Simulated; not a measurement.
# revPBE/6-31G(d) (spherical functions) run of C5H12S (ethyl isopropyl sulfide)

Aim: the electronic atomisation energy of C5H12S (ethyl isopropyl sulfide) at revPBE/6-31G* (spherical functions), from 4 runs. 

The calculation is run with an electronic-structure code.

43 further runs of the same task are left out: 43 set aside as unsound or not needed. Runs told in other sessions of the task aren't counted.

### 1 The molecule

C5H12S: 18 atoms, total charge 0, spin state singlet. SMILES: `CCSC(C)C`. The shape is that of a PBE0-D4/def2-TZVP optimisation. This is one conformer, not always the lowest.

Some bond lengths: C1–C2 1.517 Å, C2–S3 1.807 Å, S3–C4 1.819 Å, C4–C5 1.519 Å, C4–C6 1.519 Å, C1–H7 1.092 Å, C1–H8 1.092 Å, C1–H9 1.092 Å, C2–H10 1.092 Å, C2–H11 1.092 Å, C4–H12 1.095 Å, C5–H13 1.094 Å, C5–H14 1.091 Å, C5–H15 1.093 Å, C6–H16 1.093 Å, C6–H17 1.091 Å. Some angles: C1–C2–S3 108.8°, C2–S3–C4 103.0°, S3–C4–C5 112.8°, S3–C4–C6 112.8°, C5–C4–C6 112.2°, C1–C2–H10 110.2°, C1–C2–H11 110.2°, S3–C2–H10 109.7°, S3–C2–H11 109.7°, C2–C1–H7 110.3°.

### 2 The energy at revPBE/6-31G(d) (spherical functions)

molecule.yaml reads:

```yaml
crystal:
  periodic: [false, false, false]
  atoms:
    - {symbol: C, position_ang: [1.058780, -0.145940, 2.672110]}
    - {symbol: C, position_ang: [0.576140, 0.234310, 1.284950]}
    - {symbol: S, position_ang: [-0.101150, -1.235380, 0.481510]}
    - {symbol: C, position_ang: [-0.616320, -0.611270, -1.147910]}
    - {symbol: C, position_ang: [0.552210, -0.130210, -1.990990]}
    - {symbol: C, position_ang: [-1.725380, 0.422990, -1.059280]}
    - {symbol: H, position_ang: [1.473340, 0.726660, 3.182130]}
    - {symbol: H, position_ang: [0.239790, -0.537300, 3.279340]}
    - {symbol: H, position_ang: [1.836030, -0.911370, 2.621380]}
    - {symbol: H, position_ang: [-0.194700, 1.005430, 1.351850]}
    - {symbol: H, position_ang: [1.404510, 0.628980, 0.692210]}
    - {symbol: H, position_ang: [-1.023660, -1.520240, -1.603940]}
    - {symbol: H, position_ang: [0.213600, 0.116760, -3.001780]}
    - {symbol: H, position_ang: [1.328380, -0.893270, -2.062020]}
    - {symbol: H, position_ang: [0.999020, 0.773390, -1.568980]}
    - {symbol: H, position_ang: [-1.367150, 1.348910, -0.602590]}
    - {symbol: H, position_ang: [-2.563980, 0.053120, -0.467920]}
    - {symbol: H, position_ang: [-2.089490, 0.674430, -2.060050]}
basis:
  gaussian:
    orbitals: 6-31G_st_-spherical.json
hamiltonian:
  xc: {name: revPBE}
accuracy: high
output:
  orbitals: {seedname: orbitals}
```

The basis set 6-31G* is read from a file made from the Basis Set Exchange's data (not shown).

Launch:

```
$ dft run molecule.yaml --threads 1 --pin off --max-ram 3480MiB --events-out events.jsonl --progress --plain --runs-dir runs
```

The program printed:

```text
Warning: RAYON_NUM_THREADS=1 ignored (pool sized by the plan → 1); use --threads N
Functional definition: revPBE
  name "revPBE"
  parameter kappa = 1.245
  parameter beta = 0.06672455060314922
  exchange = pbe_x(kappa = kappa, mu = beta*pi^2/3)
  correlation = pbe_c(beta = beta)
2905 factors; integrals over basis functions are off by at most 1.9e-8 eV
mean field evaluation 1: about -16198.9794 eV, gradient 7.3e1 eV
mean field evaluation 2: about -16182.7097 eV, gradient 1.0e2 eV
mean field evaluation 4: about -16212.0905 eV, gradient 5.1e0 eV
mean field evaluation 8: about -16212.1318 eV, gradient 1.1e-1 eV
mean field evaluation 16: about -16212.1319 eV, gradient 2.4e-6 eV
mean field -16212.13185231 eV, -595.7848565949 hartree, gradient 2.1e-8 eV, S^2 0.000000; 0 other end points of the search recorded, 0 dependent functions left out
reference -16212.13185600 eV, -595.7848567303 hartree; 29, 29 occupied and 83, 83 virtual orbitals, 2905 factors
Total energy: -16212.13185600 eV, -595.7848567303 hartree
```

Run time: 17 s. Hardware: 1 thread of Intel Xeon Platinum 8259CL at 2.50GHz (Skylake/Cascade Lake), shared host; peak memory 0.41 GiB.

### 3 The C atom at the same level

run.yaml reads:

```yaml
crystal:
  periodic: [false, false, false]
  atoms:
    - symbol: C
      position_ang: [0.000000, 0.000000, 0.000000]
basis:
  gaussian:
    orbitals: 6-31G_st_-spherical.json
hamiltonian:
  xc: {name: revPBE}
accuracy: high
total_charge: 0
magnetization:
  spin_polarized: true
  initial_magnetization: 2
```

The basis set 6-31G* is read from a file made from the Basis Set Exchange's data (not shown).

Run the same way, it converges to -37.83147 Eh (log not shown).

### 4 The H atom at the same level

molecule.yaml reads:

```yaml
crystal:
  periodic: [false, false, false]
  atoms:
    - {symbol: H, position_ang: [0.000000, 0.000000, 0.000000]}
basis:
  gaussian:
    orbitals: "6-31G*"
magnetization:
  spin_polarized: true
  initial_magnetization: 1
accuracy: high
hamiltonian:
  xc: {name: revPBE}
```

Launch:

```
$ dft run molecule.yaml --threads 1 --pin off --max-ram 3480MiB --events-out events.jsonl --progress --plain --runs-dir runs
```

The program printed:

```text
Warning: RAYON_NUM_THREADS=1 ignored (pool sized by the plan → 1); use --threads N
[... 6 set-up lines as earlier in the session ...]
3 factors; integrals over basis functions are off by at most 5.4e-10 eV
mean field evaluation 1: about -13.6592 eV, gradient 1.3e-1 eV
mean field evaluation 2: about -13.6582 eV, gradient 1.5e-1 eV
mean field evaluation 4: about -13.6584 eV, gradient 9.0e-7 eV
mean field evaluation 8: about -13.6584 eV, gradient 5.2e-10 eV
mean field -13.65837642 eV, -0.5019360756 hartree, gradient 3.5e-9 eV, S^2 0.750000; 0 other end points of the search recorded, 0 dependent functions left out
reference -13.65837845 eV, -0.5019361500 hartree; 1, 0 occupied and 1, 2 virtual orbitals, 3 factors
Total energy: -13.65837845 eV, -0.5019361500 hartree
```

It took 0.12 s on 1 thread of Intel Xeon Platinum 8259CL at 2.50GHz (Skylake/Cascade Lake), shared host.

### 5 The S atom at the same level

in.yaml reads:

```yaml
basis:
  gaussian: {orbitals: 6-31G_st_-spherical.json}
crystal:
  periodic: [false, false, false]
  atoms:
    - {symbol: S, position_ang: [0.000000, 0.000000, 0.000000]}
magnetization: {spin_polarized: true, initial_magnetization: 2}
hamiltonian: {xc: {name: revPBE}}
accuracy: high
```

The basis set 6-31G* is read from a file made from the Basis Set Exchange's data (not shown).

Run the same way, it converges to -398.01096 Eh (log not shown).

### 6 What came out

Level: revPBE/6-31G* (spherical functions).

| quantity | value |
| --- | --- |
| molecule: total energy | -595.78486 Eh |
| molecule: HOMO energy | -4.72 eV |
| molecule: LUMO energy | 0.68 eV |
| molecule: HOMO–LUMO gap | 5.40 eV |
| C atom: total energy | -37.83147 Eh |
| C atom: ⟨S²⟩ | 2.002 |
| H atom: total energy | -0.50194 Eh |
| H atom: ⟨S²⟩ | 0.750 |
| S atom: total energy | -398.01096 Eh |
| S atom: ⟨S²⟩ | 2.002 |
| electronic atomisation energy | 70.568 eV |

Taking the molecule apart into free atoms costs 70.57 eV (1627 kcal/mol), before zero-point energy and without spin-orbit coupling.
